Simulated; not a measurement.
# Mg started in the widest void in zincblende SnC, 65 atoms, charge +2, part 2 of 2

PAW. The steps go on from the part before.

**5. HSE06 single point**

in.yaml

```yaml
crystal:
  lattice:
    - [10.067962, 0.000000, 0.000000]
    - [0.000000, 10.067962, 0.000000]
    - [0.000000, 0.000000, 10.067962]
  atoms:
    - { symbol: Sn, position: [0.999129, 0.999415, 0.999127] }
    - { symbol: Sn, position: [0.999575, 0.999861, 0.498472] }
    - { symbol: Sn, position: [0.001617, 0.499658, 0.001231] }
    - { symbol: Sn, position: [0.004855, 0.500741, 0.495265] }
    - { symbol: Sn, position: [0.499372, 0.001903, 0.001231] }
    - { symbol: Sn, position: [0.500455, 0.005140, 0.495265] }
    - { symbol: Sn, position: [0.485991, 0.486278, 0.030366] }
    - { symbol: Sn, position: [0.500365, 0.500651, 0.500900] }
    - { symbol: Sn, position: [0.245347, 0.245633, 0.998934] }
    - { symbol: Sn, position: [0.250320, 0.250606, 0.499925] }
    - { symbol: Sn, position: [0.251401, 0.751444, 0.000764] }
    - { symbol: Sn, position: [0.245346, 0.749614, 0.494952] }
    - { symbol: Sn, position: [0.751158, 0.251687, 0.000764] }
    - { symbol: Sn, position: [0.749328, 0.245631, 0.494951] }
    - { symbol: Sn, position: [0.751883, 0.752170, 0.001491] }
    - { symbol: Sn, position: [0.751158, 0.751443, 0.501007] }
    - { symbol: Sn, position: [0.248866, 0.999861, 0.249181] }
    - { symbol: Sn, position: [0.245660, 0.005140, 0.750060] }
    - { symbol: Sn, position: [0.245661, 0.500741, 0.254459] }
    - { symbol: Sn, position: [0.251294, 0.500651, 0.749971] }
    - { symbol: Sn, position: [0.749521, 0.999415, 0.248735] }
    - { symbol: Sn, position: [0.751625, 0.001903, 0.748978] }
    - { symbol: Sn, position: [0.751625, 0.499657, 0.251223] }
    - { symbol: Sn, position: [0.780766, 0.486272, 0.735596] }
    - { symbol: Sn, position: [0.999575, 0.249152, 0.249181] }
    - { symbol: Sn, position: [0.004855, 0.245945, 0.750060] }
    - { symbol: Sn, position: [0.999129, 0.749807, 0.248735] }
    - { symbol: Sn, position: [0.001617, 0.751911, 0.748978] }
    - { symbol: Sn, position: [0.500455, 0.245947, 0.254459] }
    - { symbol: Sn, position: [0.500365, 0.251580, 0.749971] }
    - { symbol: Sn, position: [0.499372, 0.751911, 0.251224] }
    - { symbol: Sn, position: [0.485987, 0.781050, 0.735597] }
    - { symbol: C, position: [0.122419, 0.122705, 0.124616] }
    - { symbol: C, position: [0.124605, 0.124890, 0.622135] }
    - { symbol: C, position: [0.126094, 0.625556, 0.124467] }
    - { symbol: C, position: [0.125629, 0.625161, 0.625069] }
    - { symbol: C, position: [0.625270, 0.126380, 0.124467] }
    - { symbol: C, position: [0.624876, 0.125915, 0.625069] }
    - { symbol: C, position: [0.623581, 0.623867, 0.125264] }
    - { symbol: C, position: [0.625936, 0.626222, 0.629770] }
    - { symbol: C, position: [0.362563, 0.362849, 0.136613] }
    - { symbol: C, position: [0.375382, 0.375667, 0.624987] }
    - { symbol: C, position: [0.375664, 0.876043, 0.125363] }
    - { symbol: C, position: [0.362561, 0.887295, 0.612167] }
    - { symbol: C, position: [0.875757, 0.375950, 0.125363] }
    - { symbol: C, position: [0.887010, 0.362846, 0.612166] }
    - { symbol: C, position: [0.874135, 0.874420, 0.123740] }
    - { symbol: C, position: [0.875757, 0.876043, 0.625270] }
    - { symbol: C, position: [0.372530, 0.124891, 0.374210] }
    - { symbol: C, position: [0.375463, 0.125915, 0.874481] }
    - { symbol: C, position: [0.375462, 0.625162, 0.375236] }
    - { symbol: C, position: [0.380166, 0.626222, 0.875542] }
    - { symbol: C, position: [0.875011, 0.122705, 0.372025] }
    - { symbol: C, position: [0.874861, 0.126380, 0.874876] }
    - { symbol: C, position: [0.874862, 0.625556, 0.375700] }
    - { symbol: C, position: [0.875655, 0.623866, 0.873187] }
    - { symbol: C, position: [0.124605, 0.372815, 0.374210] }
    - { symbol: C, position: [0.125629, 0.375748, 0.874481] }
    - { symbol: C, position: [0.122419, 0.875296, 0.372025] }
    - { symbol: C, position: [0.126094, 0.875147, 0.874876] }
    - { symbol: C, position: [0.624876, 0.375748, 0.375236] }
    - { symbol: C, position: [0.625936, 0.380451, 0.875542] }
    - { symbol: C, position: [0.625270, 0.875147, 0.375700] }
    - { symbol: C, position: [0.623581, 0.875942, 0.873187] }
    - { symbol: Mg, position: [0.588026, 0.588310, 0.837623] }
  symmetry: { detect: false }
kpoints:
  mp_grid: { grid: [1, 1, 1], shift: [0.25, 0.25, 0.25] }
hamiltonian:
  xc: hse06
total_charge: 2
scf:
  occupations: { method: fermi_dirac, width: 0.01 }
output:
  forces: true
  eigenvalues: true
  populations: true
  charged_corrections: { epsilon: 9 }
  eigenstates: { kpoints: [[0.25, 0.25, 0.25]], e_range: [-6.0, 6.0], localisation: true }
```

Launch:

```console
$ dft run in.yaml --threads 8 --pin off --max-ram 118750MiB --runs-dir r --events-out ev --progress --plain --backend cuda --devices 0, --max-vram 170GiB
```

From the report of the run (the log itself wasn't saved):

```
                   item             value
            plane waves             20005
               k points                 1
                  bands               357
              electrons               584
         SCF iterations                20
   outer exchange loops                 2
       free energy (eV)      -202829.7329
E at zero smearing (eV)      -202829.7329
      Fermi energy (eV)            11.863
   largest force (eV/Å)  0.139 on atom 41
     monopole term (eV)             0.902
```

It took 24 s on 1 × NVIDIA GB200 with 8 threads of Arm Neoverse-V2, shared host; peak host memory 3.7 GiB.

Top filled level 10.499 eV, lowest empty level 13.226 eV: 2.73 eV apart at the single k point (¼, ¼, ¼). This point lies off Γ, so the spacing can exceed the gap by much.

The states next to the gap (eigenstates.tsv), from the top filled level:

```
level (eV)  spin  filling  atoms sharing it  main element  its share  largest atom
     -0.55  both     2.00              41.0             C       0.79             –
     -0.50  both     2.00              41.2             C       0.80             –
      0.00  both     2.00              44.2             C       0.83             –
      0.00  both     2.00              44.2             C       0.83             –
      2.73  both     0.00              43.9            Sn       0.60             –
      2.73  both     0.00              43.9            Sn       0.60             –
      2.78  both     0.00              43.9            Sn       0.52             –
      2.83  both     0.00              55.1             C       0.52             –
```

**6. What came out**

The summary covers parts 1 to 2.

```
                   level         time  top filled to lowest empty (eV)
      PBEsol, relaxation  4.6 s (GPU)                             1.99
                   HSE06   18 s (GPU)                             2.83
HSE06, at the band's top   24 s (GPU)                             2.73
```

```
                   quantity                             value
                 relaxation  5 recorded steps, 2.61 eV gained
              largest shift                     0.21 Å (Sn20)
barrier forwards, backwards                     2.23, 0.22 eV
                       jump                      Mg by 2.21 Å
            band iterations                                 4
    top less start by HSE06                           2.43 eV
```

Relaxation gains 2.61 eV, with shifts up to 0.21 Å (Sn20). Part of this undoes the random shake of the start. The PBEsol barrier is 2.23 eV forwards and 0.22 eV back, about 86 times kT at 300 K, without charge corrections. The cell's size and k points aren't converged for it. The top is a first-order saddle. On the same two geometries HSE06 gives 2.43 eV. At the same k points, PBEsol gives a spacing 0.84 eV smaller than the 2.83 eV of HSE06. In a defect cell this spacing can involve defect levels, so it need not be the gap. No spin–orbit coupling is included; with elements this heavy it would shift the edges.
